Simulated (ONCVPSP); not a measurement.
# Pseudopotential generation for zinc: ONCV, PBE

Aim: build the potential from the settings below, then test how well it stands in for the atom: other configurations, scattering, ghost states and the plane-wave cutoff that it needs.

Method: ONCVPSP 4.0.1, PBE, scalar-relativistic.

### Step 1. The design

Typed settings, in words:

```json
{
  "element": "zinc (Zn, Z = 30)",
  "type": "optimised norm-conserving Vanderbilt (ONCV)",
  "frozen core": "[Ne]",
  "valence charge": "20",
  "reference configuration": "3s2 3p6 3d10 4s2",
  "partial waves": "3s+4s: rc 1.00 bohr, ncon 4, nbas 8, qcut 14.8 1/bohr, 2 projectors; 3p: rc 0.85 bohr, ncon 5, nbas 8, qcut 14.5 1/bohr, 2 projectors, debl 3.2 Ha; 3d: rc 0.85 bohr, ncon 3, nbas 8, qcut 21.1 1/bohr, local",
  "local potential": "the d channel",
  "core correction": "not asked for"
}
```

The nodes and maxima of the atom's own shells, from an earlier all-electron run, set the scale for the radii.

All-electron outer shells of the reference configuration (PBE, scalar-relativistic, ld1.x):

| shell | level (eV) | outermost node (bohr) | outermost maximum (bohr) |
| --- | --- | --- | --- |
| 2p | -1004.03 | – | 0.15 |
| 3s | -129.23 | 0.28 | 0.59 |
| 3p | -83.40 | 0.25 | 0.59 |
| 3d | -10.14 | – | 0.57 |
| 4s | -5.98 | 0.85 | 2.09 |
| 4p | -1.12 | 0.92 | 3.08 |

### Step 2. Generation

The input, Zn.dat:

```
# ATOM AND REFERENCE CONFIGURATION
# atsym  z   nc   nv     iexc    psfile
  Zn 30.00    3    4        4      upf
#
#   n    l    f
    1    0    2.00
    2    0    2.00
    2    1    6.00
    3    0    2.00
    3    1    6.00
    3    2   10.00
    4    0    2.00
#
# PSEUDOPOTENTIAL AND OPTIMIZATION
# lmax
    2
#
#   l,   rc,      ep,       ncon, nbas, qcut
    0    1.00    0.00    4    8   14.80
    1    0.85    0.00    5    8   14.50
    2    0.85    0.00    3    8   21.10
#
# LOCAL POTENTIAL
# lloc, lpopt,  rc(5),   dvloc0
    2    5    0.85    0.00
#
# VANDERBILT-KLEINMAN-BYLANDER PROJECTORs
# l, nproj, debl
    0    2    1.00
    1    2    3.20
    2    0    3.80
#
# MODEL CORE CHARGE
# icmod, fcfact, rcfact
    0    0.00    0.00
#
# LOG DERIVATIVE ANALYSIS
# epsh1, epsh2, depsh
   -6.00    5.00    0.04
#
# OUTPUT GRID
# rlmax, drl
    6.00    0.01
#
# TEST CONFIGURATIONS
# ncnf
    4
# nvcnf
#   n    l    f
    4
    3    0    2.00
    3    1    6.00
    3    2   10.00
    4    0    1.00
#
    4
    3    0    2.00
    3    1    6.00
    3    2   10.00
    4    0    0.00
#
    4
    3    0    2.00
    3    1    6.00
    3    2    9.00
    4    0    0.00
#
    5
    3    0    2.00
    3    1    6.00
    3    2   10.00
    4    0    1.00
    4    1    1.00
#
```

Run with:

```console
oncvpsp.x < Zn.dat > Zn.out
```

The output, Zn.out (without the consistency checks and plot data):

```text
ONCVPSP  (Optimized Norm-Conservinng Vanderbilt PSeudopotential)
scalar-relativistic version 4.0.1

#   n    l    f        energy (Ha)
    1    0    2.00    -3.5006446E+02
    2    0    2.00    -4.2567923E+01
    2    1    6.00    -3.6897366E+01
    3    0    2.00    -4.7492011E+00
    3    1    6.00    -3.0649849E+00
    3    2   10.00    -3.7265387E-01
    4    0    2.00    -2.1971926E-01

Reference configufation results
  iterations    29
  all-electron total energy (Ha)   -1.79601874D+03

Begin loop to  construct optimized pseudo wave functions
and semi-local pseudopoentials for all angular momenta

Calculating optimized projector #   1

 for l=   0

    Fraction of norm inside rc  0.891512
    Optimizing pswf for qcut=  14.80 a_B^-1,  ecut= 109.48 Ha
    Residual kinetic energy error=  5.96D-08 Ha

    Energy error per electron        Cutoff
         Ha          eV             Ha
         0.01000     0.27211       53.53
         0.00100     0.02721       68.36
         0.00010     0.00272       80.53
         0.00001     0.00027       90.57

Calculating optimized projector #   2

 for l=   0

    Fraction of norm inside rc  0.026953
    Optimizing pswf for qcut=  14.80 a_B^-1,  ecut= 109.48 Ha
    Residual kinetic energy error=  1.30D-08 Ha

    Energy error per electron        Cutoff
         Ha          eV             Ha
         0.01000     0.27211       35.47
         0.00100     0.02721       55.76
         0.00010     0.00272       71.51
         0.00001     0.00027       84.36

   Wellstate for l =  1  n =  4
     eigenvalue =   0.1350
     asymptotic potential =   0.6350
     half-point radius =  4.0269

Calculating optimized projector #   1

 for l=   1

    Fraction of norm inside rc  0.729835
    Optimizing pswf for qcut=  14.50 a_B^-1,  ecut= 105.14 Ha
    Residual kinetic energy error=  1.06D-04 Ha

    Energy error per electron        Cutoff
         Ha          eV             Ha
         0.01000     0.27211       37.64
         0.00100     0.02721       81.82
         0.00010     0.00272      106.43
         0.00001     0.00027      256.34

Calculating optimized projector #   2

 for l=   1

    Fraction of norm inside rc  0.027416
    Optimizing pswf for qcut=  14.50 a_B^-1,  ecut= 105.14 Ha
    Residual kinetic energy error=  8.12D-06 Ha

    Energy error per electron        Cutoff
         Ha          eV             Ha
         0.01000     0.27211       26.31
         0.00100     0.02721       37.50
         0.00010     0.00272       80.89
         0.00001     0.00027      103.26

Calculating optimized projector #   1

 for l=   2

    Fraction of norm inside rc  0.566878
    Optimizing pswf for qcut=  21.11 a_B^-1,  ecut= 222.91 Ha
    Residual kinetic energy error=  6.83D-07 Ha

    Energy error per electron        Cutoff
         Ha          eV             Ha
         0.01000     0.27211      121.06
         0.00100     0.02721      146.53
         0.00010     0.00272      168.65
         0.00001     0.00027      186.38

Construct Vanderbilt / Kleinmman-Bylander projectors

B matrix Hermiticity error, ll=   0
   1   2    5.6958E-04

  Orthonormal projector coefficients  6.4074E+01  1.3359E+01

B matrix Hermiticity error, ll=   1
   1   2    3.8519E-04

  Orthonormal projector coefficients  1.9598E+01 -1.8780E+01

Pseudoatom total energy -226.124046

Diagnostic tests using Vanderbilt-Kleinman-Bylander pseudopotentials
  1 or more projectors used as specified by nproj input data

   l    rcore       rmatch      e in        delta e   norm test  slope test

   0   1.0049241   1.0354358  -4.7492011  -0.0000015   1.0002339   1.0002348
   0   1.0049241   1.0354358  -0.2197193   0.0000112   1.0000913   1.0000783

   1   0.8550427   0.8810036  -3.0649849  -0.0002105   1.0003632   1.0003663
   1   0.8550427   0.8810036   0.1350152  -0.0003741   1.0002857   1.0002857

   2   0.8550427   0.8810036  -0.3726539   0.0000005   1.0000031   1.0000035

 Testing for bound ghosts
   n   l    E NL Schr. Eq   E Basis Diag.   E Cutoff

   1   0       -4.749203       -4.749178    260.85
   2   0       -0.219708        0.147513    260.85

   2   1       -3.065195       -3.063862    413.91

 Testing for highly-localized positive-energy ghosts
       l    <radius>/rc     E Basis Diag.   E Cutoff

       0        0.682266       37.410001    260.85  WARNING - GHOST(+)

       1        0.842579       13.511165    413.91  WARNING - GHOST(+)

Test configuration 0

   n   l     f        eae           eps        diff
   1   0  2.0000 -350.06445616
   2   0  2.0000  -42.56792348
   2   1  6.0000  -36.89736575
   3   0  2.0000   -4.74920109   -4.74920259   -1.50D-06
   3   1  6.0000   -3.06498485   -3.06519531   -2.10D-04
   3   2 10.0000   -0.37265387   -0.37265342    4.53D-07
   4   0  2.0000   -0.21971926   -0.21970803    1.12D-05

    Total energies and differences
      AE_ref= -1.79601874D+03  AE_tst= -1.79601874D+03  dif=  0.00D+00
      PS_ref= -2.26124046D+02  PS_tst= -2.26124046D+02  dif=  1.34D-12
      PSP excitation error= -1.34D-12

Test configuration 1

   n   l     f        eae           eps        diff
   1   0  2.0000 -350.42135238
   2   0  2.0000  -42.91734076
   2   1  6.0000  -37.24740084
   3   0  2.0000   -5.10449800   -5.10424421    2.54D-04
   3   1  6.0000   -3.42081080   -3.42080277    8.03D-06
   3   2 10.0000   -0.72618666   -0.72620795   -2.13D-05
   4   0  1.0000   -0.51441851   -0.51437775    4.08D-05

    Total energies and differences
      AE_ref= -1.79601874D+03  AE_tst= -1.79565534D+03  dif=  3.63D-01
      PS_ref= -2.26124046D+02  PS_tst= -2.25760630D+02  dif=  3.63D-01
      PSP excitation error= -1.47D-05

Test configuration 2

   n   l     f        eae           eps        diff
   1   0  2.0000 -350.83756540
   2   0  2.0000  -43.32207430
   2   1  6.0000  -37.65307431
   3   0  2.0000   -5.51656336   -5.51597445    5.89D-04
   3   1  6.0000   -3.83325218   -3.83294320    3.09D-04
   3   2 10.0000   -1.13393886   -1.13400928   -7.04D-05

    Total energies and differences
      AE_ref= -1.79601874D+03  AE_tst= -1.79497759D+03  dif=  1.04D+00
      PS_ref= -2.26124046D+02  PS_tst= -2.25082877D+02  dif=  1.04D+00
      PSP excitation error= -1.48D-05

Test configuration 3

   n   l     f        eae           eps        diff
   1   0  2.0000 -351.62881192
   2   0  2.0000  -44.13272502
   2   1  6.0000  -38.46184034
   3   0  2.0000   -6.28704514   -6.28833346   -1.29D-03
   3   1  6.0000   -4.59603184   -4.59717760   -1.15D-03
   3   2  9.0000   -1.86385530   -1.86445024   -5.95D-04

    Total energies and differences
      AE_ref= -1.79601874D+03  AE_tst= -1.79348800D+03  dif=  2.53D+00
      PS_ref= -2.26124046D+02  PS_tst= -2.23592840D+02  dif=  2.53D+00
      PSP excitation error= -4.64D-04

Test configuration 4

   n   l     f        eae           eps        diff
   1   0  2.0000 -350.14717402
   2   0  2.0000  -42.64629352
   2   1  6.0000  -36.97601048
   3   0  2.0000   -4.83172740   -4.83159586    1.32D-04
   3   1  6.0000   -3.14775197   -3.14785271   -1.01D-04
   3   2 10.0000   -0.45364362   -0.45366508   -2.15D-05
   4   0  1.0000   -0.27200652   -0.27198227    2.42D-05
   4   1  1.0000   -0.07720344   -0.07720047    2.97D-06

    Total energies and differences
      AE_ref= -1.79601874D+03  AE_tst= -1.79583182D+03  dif=  1.87D-01
      PS_ref= -2.26124046D+02  PS_tst= -2.25937113D+02  dif=  1.87D-01
      PSP excitation error= -3.55D-06
```

Run time: 5.4 s. Hardware: 1 thread of Intel Xeon Platinum 8375C at 2.90GHz, shared host.

Partial waves on a coarse radial grid (AE all-electron, PS pseudo):

```tsv
r (bohr)	3s AE	3s PS	3p AE	3p PS
0.050	0.2122	0.0843	-0.3581	0.0221
0.100	-0.4471	0.1779	-0.6510	0.0875
0.150	-0.7205	0.2877	-0.6157	0.1925
0.200	-0.5855	0.4166	-0.3538	0.3305
0.250	-0.2263	0.5626	0.0037	0.4918
0.300	0.1971	0.7190	0.3641	0.6638
0.350	0.5889	0.8755	0.6776	0.8331
0.400	0.9035	1.0204	0.9228	0.9865
0.450	1.1299	1.1429	1.0981	1.1135
0.500	1.2707	1.2339	1.2079	1.2053
0.550	1.3401	1.2888	1.2637	1.2584
0.600	1.3532	1.3069	1.2766	1.2737
0.650	1.3242	1.2903	1.2568	1.2560
0.700	1.2664	1.2452	1.2140	1.2138
0.750	1.1899	1.1786	1.1555	1.1552
0.800	1.1027	1.0976	1.0873	1.0869
0.850	1.0107	1.0089	1.0137	1.0133
0.900	0.9183	0.9177	0.9381	0.9377
0.950	0.8282	0.8280	0.8629	0.8626
1.000	0.7425	0.7423	0.7897	0.7895
1.050	0.6624	0.6622	0.7198	0.7195
1.100	0.5883	0.5882	0.6537	0.6535
1.150	0.5207	0.5206	0.5920	0.5918
1.200	0.4594	0.4593	0.5348	0.5346
1.250	0.4043	0.4042	0.4820	0.4818
1.300	0.3549	0.3548	0.4336	0.4334
```

### Step 3. Transferability, from the output's test configurations

Energies count from the reference configuration 3s2 3p6 3d10 4s2; the error is all-electron less pseudo.

| valence configuration | charge | ΔE all-electron (eV) | error AE − PS (meV) |
| --- | --- | --- | --- |
| 3s2 3p6 3d10 4s1 | +1 | 9.889 | -0.4 |
| 3s2 3p6 3d10 4s0 | +2 | 28.331 | -0.4 |
| 3s2 3p6 3d9 4s0 | +3 | 68.865 | -13 |
| 3s2 3p6 3d10 4s1 4p1 | 0 | 5.087 | -0.1 |

### Step 4. Does it scatter like the atom?

Taken from the files of the generation run. The phase is arctan(r·R′/R) of the radial function R, unwrapped, with energies in Ha. A pole is an energy at which the radial function vanishes at the test radius. The pseudo phase is shifted by a multiple of π to meet the all-electron one at the reference energy. Levels narrower than the energy grid can be missing from the poles. The last column is the largest difference on the grid between −0.5 and +0.5 Ha.

| channel | radius (bohr) | reference (Ha) | poles AE | poles PS | window around the reference with phases within 0.05 rad (Ha) | largest difference near zero (rad) |
| --- | --- | --- | --- | --- | --- | --- |
| s | 1.02 | -0.22 | -3.04 | -3.04 | the whole range | 0.000 |
| p | 0.87 | -3.06 | 0.99 | 0.99 | the whole range | 0.000 |
| d | 0.87 | -0.37 | 3.01 | 3.17 | the whole range | 0.002 |

Phases (rad) along the scan:

```tsv
E (Ha)	d AE	d PS	p AE	p PS
-5.96	0.994	1.003	0.078	0.077
-5.40	0.935	0.945	-0.243	-0.243
-4.84	0.859	0.870	-0.555	-0.555
-4.28	0.756	0.769	-0.811	-0.811
-3.72	0.616	0.631	-1.003	-1.003
-3.16	0.419	0.435	-1.144	-1.144
-2.60	0.148	0.163	-1.249	-1.249
-2.04	-0.190	-0.180	-1.329	-1.329
-1.48	-0.537	-0.532	-1.392	-1.393
-0.92	-0.826	-0.825	-1.444	-1.444
-0.36	-1.040	-1.040	-1.488	-1.488
0.20	-1.194	-1.193	-1.525	-1.525
0.76	-1.307	-1.305	-1.558	-1.558
1.32	-1.393	-1.389	-1.588	-1.588
1.88	-1.463	-1.456	-1.616	-1.616
2.44	-1.520	-1.511	-1.642	-1.643
3.00	-1.570	-1.558	-1.668	-1.668
3.56	-1.614	-1.599	-1.693	-1.693
4.12	-1.656	-1.636	-1.718	-1.719
4.68	-1.696	-1.671	-1.744	-1.746
```

### Step 5. Convergence and ghost test

Read off the output, the cutoffs (Ha) at which the residual kinetic energy of the hardest occupied pseudo-wave falls to 1 and 0.1 mHa per electron: 147 Ha and 169 Ha.

The program's own ghost test: no bound ghost flagged; GHOST(+) flagged for s at 1018.0 eV, p at 367.7 eV.

Cutoff (Ha) at which the first wave of each channel reaches a given error (Ha per electron):

```tsv
error	s	p	d
1.0e-02	53.5	37.6	121.1
3.2e-03	61.4	65.7	134.2
1.0e-03	68.4	81.8	146.5
3.2e-04	74.7	93.4	158.0
1.0e-04	80.5	106.4	168.6
3.2e-05	85.8	220.6	177.8
1.0e-05	90.6	256.3	186.4
```

### Step 6. Outcome

| quantity | value |
| --- | --- |
| cutoffs for 1 and 0.1 mHa per electron, occupied waves | 147 Ha and 169 Ha |
| bound ghosts | none found |
| GHOST(+) flags | s at 1018 eV, p at 368 eV |
| largest test error (AE − PS) | -13 meV, for 3s2 3p6 3d9 4s0 |
| largest phase difference near zero energy, channels read | 0.002 rad |

In words: By total energies transferability is good: the largest error is 13 meV on 68.9 eV, for 3s2 3p6 3d9 4s0. It counts as very hard, with 147 Ha needed at the looser tolerance. At the looser tolerance the 3d wave is the slowest; 3p needs 82 Ha. The program's ghost test flags no bound state. Near zero energy the phases of the channels with partial waves agree within 0.002 rad. The program also flags highly localised states, GHOST(+) (s, p). These are tests on the free atom; a crystal test is still owed.
